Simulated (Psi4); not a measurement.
# GaSiH4OF (SMILES [F][GaH][O][SiH3]): B3LYP/6-31G(d) (spherical functions)

Aim: the energy change on altering one bond length of GaSiH4OF at B3LYP/6-31G* (spherical functions), from 2 runs. 

The calculation is run with Psi4 1.11.

5 further runs of the same task are left out: 4 that didn't finish, 1 set aside as unsound or not needed.

### Step 1. The system as given

GaSiH4OF has 8 atoms, charge 0, and is taken as a singlet. As SMILES, `[F][GaH][O][SiH3]`. The shape is that of a PBE0-D4/def2-TZVP optimisation. This is one conformer, not always the lowest.

Bond lengths: F1–Ga2 1.751 Å, Ga2–O3 1.763 Å, O3–Si4 1.639 Å, Ga2–H5 1.537 Å, Si4–H6 1.485 Å, Si4–H7 1.487 Å, Si4–H8 1.487 Å. Angles: F1–Ga2–O3 113.0°, Ga2–O3–Si4 138.2°, F1–Ga2–H5 121.9°, O3–Ga2–H5 125.1°, O3–Si4–H6 108.0°, O3–Si4–H7 111.0°, O3–Si4–H8 111.0°, H6–Si4–H7 109.1°, H6–Si4–H8 109.1°, H7–Si4–H8 108.7°.

### Step 2. Energy and forces at B3LYP/6-31G(d) (spherical functions)

Contents of fgah4osi.xyz:

```xyz
8
FGaH4OSi
F      0.857100     1.472000     1.846200
Ga     1.323900     1.220200     0.177500
O      0.322200     0.024800    -0.644000
Si    -0.952800    -0.945800    -0.299100
H      2.493100     1.984200    -0.463100
H     -1.287500    -1.717200    -1.523200
H     -0.618600    -1.894300     0.796900
H     -2.137300    -0.143800     0.108800
```

Contents of job.py:

```python
import psi4

psi4.set_memory('2200 MB')
psi4.set_num_threads(1)
psi4.core.set_output_file('output.dat', False)

with open('fgah4osi.xyz') as f:
    atoms = ''.join(f.readlines()[2:])
m = psi4.geometry('0 1\n' + atoms + 'symmetry c1')

psi4.set_options({
    'basis': '6-31G*',
    'puream': True,
    'e_convergence': 1e-09,
    'd_convergence': 1e-08,
    'scf_type': 'pk',
    'dft_radial_points': 99,
    'dft_spherical_points': 590,
})

energy_value, wavefunction = psi4.gradient("b3lyp", return_wfn=True)
psi4.oeprop(wavefunction, "DIPOLE", "MAYER_INDICES", "QUADRUPOLE", title="B3LYP")
print('gradient / Eh bohr^-1')
print(energy_value.np.round(6))
print(f'energy = {wavefunction.energy():.10f} Eh')
for k, v in sorted(psi4.core.scalar_variables().items()):
    print(f'{k:45s} {v:18.10f}')
```

On the command line:

```bash
$ python job.py
```

output.dat:

```text
[...]
  Running in c1 symmetry.
[...]
  Nuclear repulsion =  350.543607574192208
[...]
  Multiplicity = 1
[...]
  Nalpha       = 33
  Nbeta        = 33
[...]
    Number of basis functions: 86
[...]
   @RKS iter   1: -2389.82846664010594   -1.92681e+00   3.44417e-02 ADIIS/DIIS
[...]
   @RKS iter  13: -2391.67441731556937    1.36424e-12   3.65643e-09 DIIS
[...]
    Orbital Energies [Eh]
    ---------------------
    Doubly Occupied:
       1A   -372.591895     2A    -66.135428     3A    -45.983978
       4A    -40.741976     5A    -40.737060     6A    -40.736862
       7A    -24.652841     8A    -19.145673     9A     -5.560347
      10A     -5.294108    11A     -3.849018    12A     -3.839304
      13A     -3.838372    14A     -3.653576    15A     -3.651319
      16A     -3.651295    17A     -1.129160    18A     -0.987429
      19A     -0.877814    20A     -0.877780    21A     -0.876238
      22A     -0.871437    23A     -0.859827    24A     -0.551241
      25A     -0.479604    26A     -0.419382    27A     -0.406531
      28A     -0.391597    29A     -0.375739    30A     -0.372092
      31A     -0.357554    32A     -0.311985    33A     -0.310360
[...]
  @RKS Final Energy: -2391.67441731556937
   => Energetics <=
    Nuclear Repulsion Energy =            350.5436075741922082
    One-Electron Energy =               -4028.9354290873416176
    Two-Electron Energy =                1380.6992199875132883
    DFT Exchange-Correlation Energy =     -93.9818157899328810
    Empirical Dispersion Energy =           0.0000000000000000
    VV10 Nonlocal Energy =                  0.0000000000000000
    Total Energy =                      -2391.6744173155689168
[...]
  -Total Gradient:
     Atom            X                  Y                   Z
    ------   -----------------  -----------------  -----------------
       1        0.000925868578    -0.000656187996    -0.003688377003
       2       -0.003538732197    -0.004505657906    -0.003670514159
       3       -0.005471447616    -0.000961373744     0.009602445033
       4        0.008417781889     0.005960710242    -0.003377977223
       5       -0.002695713408    -0.001692178266     0.001666435608
       6        0.000598358019     0.000564846549     0.000098809844
       7        0.000625760698     0.000943287297    -0.000430707618
       8        0.001140377233     0.000349201580    -0.000198607076
[...]
 Multipole Moments:
 ------------------------------------------------------------------------------------
     Multipole            Electronic (a.u.)      Nuclear  (a.u.)        Total (a.u.)
 ------------------------------------------------------------------------------------
 L = 1.  Multiply by 2.5417464519 to convert [e a0] to [Debye]
 Dipole X            :          9.0330368           -8.6385001            0.3945367
 Dipole Y            :          8.9272065           -8.7550531            0.1721533
 Dipole Z            :          2.7385392           -3.1736654           -0.4351262
 Magnitude           :                                                    0.6120709
 L = 2.  Multiply by 1.3450342976 to convert [e a0^2] to [Debye ang]
 Quadrupole XX       :       -269.9697462          241.0603138          -28.9094325
 Quadrupole XY       :       -225.1150740          225.1527234            0.0376494
[...]
```

On the terminal:

```text
gradient / Eh bohr^-1
[[ 9.260e-04 -6.560e-04 -3.688e-03]
 [-3.539e-03 -4.506e-03 -3.671e-03]
 [-5.471e-03 -9.610e-04  9.602e-03]
 [ 8.418e-03  5.961e-03 -3.378e-03]
 [-2.696e-03 -1.692e-03  1.666e-03]
 [ 5.980e-04  5.650e-04  9.900e-05]
 [ 6.260e-04  9.430e-04 -4.310e-04]
 [ 1.140e-03  3.490e-04 -1.990e-04]]
energy = -2391.6744173156 Eh
CURRENT ENERGY                                  -2391.6744173156
CURRENT REFERENCE ENERGY                        -2391.6744173156
DD SOLVATION ENERGY                                 0.0000000000
DFT FUNCTIONAL TOTAL ENERGY                     -2391.6744173156
DFT TOTAL ENERGY                                -2391.6744173156
DFT VV10 ENERGY                                     0.0000000000
DFT XC ENERGY                                     -93.9818157899
GRID ELECTRONS ALPHA                               33.0000002098
GRID ELECTRONS BETA                                33.0000002098
GRID ELECTRONS TOTAL                               66.0000004196
NUCLEAR REPULSION ENERGY                          350.5436075742
ONE-ELECTRON ENERGY                             -4028.9354290873
PCM POLARIZATION ENERGY                             0.0000000000
PE ENERGY                                           0.0000000000
SCF ITERATION ENERGY                            -2391.6744173156
SCF ITERATIONS                                     13.0000000000
SCF TOTAL ENERGY                                -2391.6744173156
TWO-ELECTRON ENERGY                              1380.6992199875
XC GRID RADIAL POINTS                              99.0000000000
XC GRID SPHERICAL POINTS                          590.0000000000
XC GRID TOTAL POINTS                           446387.0000000000
```

It took 43 s on 1 thread of AMD EPYC 7R43 (Zen 3), shared host; peak memory 1.1 GiB.

### Step 3. The distorted shape

Contents of fgah4osi.xyz:

```xyz
8
FGaH4OSi
F      1.048378     1.617611     1.794457
Ga     1.515178     1.365811     0.125757
O      0.513478     0.170411    -0.695743
Si    -0.952800    -0.945800    -0.299100
H      2.684378     2.129811    -0.514843
H     -1.287500    -1.717200    -1.523200
H     -0.618600    -1.894300     0.796900
H     -2.137300    -0.143800     0.108800
```

Contents of fgah4osi.py:

```python
import psi4

psi4.set_memory(2200000000)
psi4.set_num_threads(1)
psi4.set_output_file('run.log', False)

with open('fgah4osi.xyz') as f:
    atoms = ''.join(f.readlines()[2:])
m = psi4.geometry('0 1\n' + atoms + 'symmetry c1\nno_reorient\nno_com')

psi4.set_options({
    'basis': '6-31G*',
    'reference': 'rks',
    'puream': True,
    'e_convergence': 1e-09,
    'd_convergence': 1e-08,
    'scf_type': 'pk',
    'dft_radial_points': 99,
    'dft_spherical_points': 590,
})

e_tot, wfn = psi4.gradient("b3lyp", molecule=m, return_wfn=True)
psi4.oeprop(wfn, "WIBERG_LOWDIN_INDICES", "DIPOLE", "LOWDIN_CHARGES")
print('gradient / Eh bohr^-1')
print(e_tot.np.round(6))
print(f'energy = {wfn.energy():.10f} Eh')
```

On the command line:

```bash
$ python fgah4osi.py
```

run.log, shortened:

```text
[...]
  Running in c1 symmetry.
[...]
  Nuclear repulsion =  338.897794062359822
[...]
  Multiplicity = 1
[...]
  Nalpha       = 33
  Nbeta        = 33
[...]
    Number of basis functions: 86
[...]
   @RKS iter   1: -2389.80188623605954   -2.09585e+00   3.44266e-02 ADIIS/DIIS
[...]
   @RKS iter  13: -2391.65522166848405   -1.31877e-11   5.08709e-09 DIIS
[...]
  @RKS Final Energy: -2391.65522166848405
   => Energetics <=
    Nuclear Repulsion Energy =            338.8977940623598215
    One-Electron Energy =               -4006.1868448772247575
    Two-Electron Energy =                1369.5454224417107980
    DFT Exchange-Correlation Energy =     -93.9115932953294390
    Empirical Dispersion Energy =           0.0000000000000000
    VV10 Nonlocal Energy =                  0.0000000000000000
    Total Energy =                      -2391.6552216684835912
[...]
  -Total Gradient:
     Atom            X                  Y                   Z
    ------   -----------------  -----------------  -----------------
       1        0.000620922189    -0.002039181057    -0.006522572879
       2        0.002523454240     0.001296079681    -0.002307805192
       3        0.058607794548     0.049179714065    -0.004284175269
       4       -0.051260984669    -0.041019032233     0.008852396130
       5       -0.003142557462    -0.002039302054     0.001767237408
       6       -0.003048500304    -0.002398391896     0.000609093382
       7       -0.002047959372    -0.001615729001     0.001006897227
       8       -0.002265237936    -0.001364354279     0.000907121277
[...]
 Multipole Moments:
 ------------------------------------------------------------------------------------
     Multipole            Electronic (a.u.)      Nuclear  (a.u.)        Total (a.u.)
 ------------------------------------------------------------------------------------
 L = 1.  Multiply by 2.5417464519 to convert [e a0] to [Debye]
 Dipole X            :        -86.6077262           86.5787889           -0.0289373
 Dipole Y            :        -82.1921543           82.0051169           -0.1870375
 Dipole Z            :        -17.7289286           17.3153583           -0.4135703
 Magnitude           :                                                    0.4548195
[...]
```

The script printed:

```text
gradient / Eh bohr^-1
[[ 0.000621 -0.002039 -0.006523]
 [ 0.002523  0.001296 -0.002308]
 [ 0.058608  0.04918  -0.004284]
 [-0.051261 -0.041019  0.008852]
 [-0.003143 -0.002039  0.001767]
 [-0.003049 -0.002398  0.000609]
 [-0.002048 -0.001616  0.001007]
 [-0.002265 -0.001364  0.000907]]
energy = -2391.6552216685 Eh
```

It took 39 s on 1 thread of AMD EPYC 7R43 (Zen 3), shared host; peak memory 1.1 GiB.

### Step 4. Results

At B3LYP/6-31G* (spherical functions):

```
                                                          quantity           value
                                         first shape: total energy  -2391.67442 Eh
                                        first shape: dipole moment          1.56 D
                                          first shape: HOMO energy        -8.45 eV
                                          first shape: LUMO energy        -1.34 eV
                                        first shape: HOMO–LUMO gap         7.11 eV
                             first shape: largest force on an atom      0.570 eV/Å
                                     distorted shape: total energy  -2391.65522 Eh
                                    distorted shape: dipole moment          1.16 D
                                      distorted shape: HOMO energy        -8.27 eV
                                      distorted shape: LUMO energy        -0.99 eV
                                    distorted shape: HOMO–LUMO gap         7.28 eV
                         distorted shape: largest force on an atom      3.940 eV/Å
energy change with the O3–Si4 bond stretched from 1.639 to 1.885 Å        0.522 eV
```

In words: With the O3–Si4 bond stretched from 1.639 to 1.885 Å the energy rises by 0.52 eV (50.4 kJ/mol). The first shape isn't relaxed at this level, so the change isn't measured from a minimum. The largest force (first shape) is 0.57 eV/Å: the shape isn't a stationary point for this species at this level.
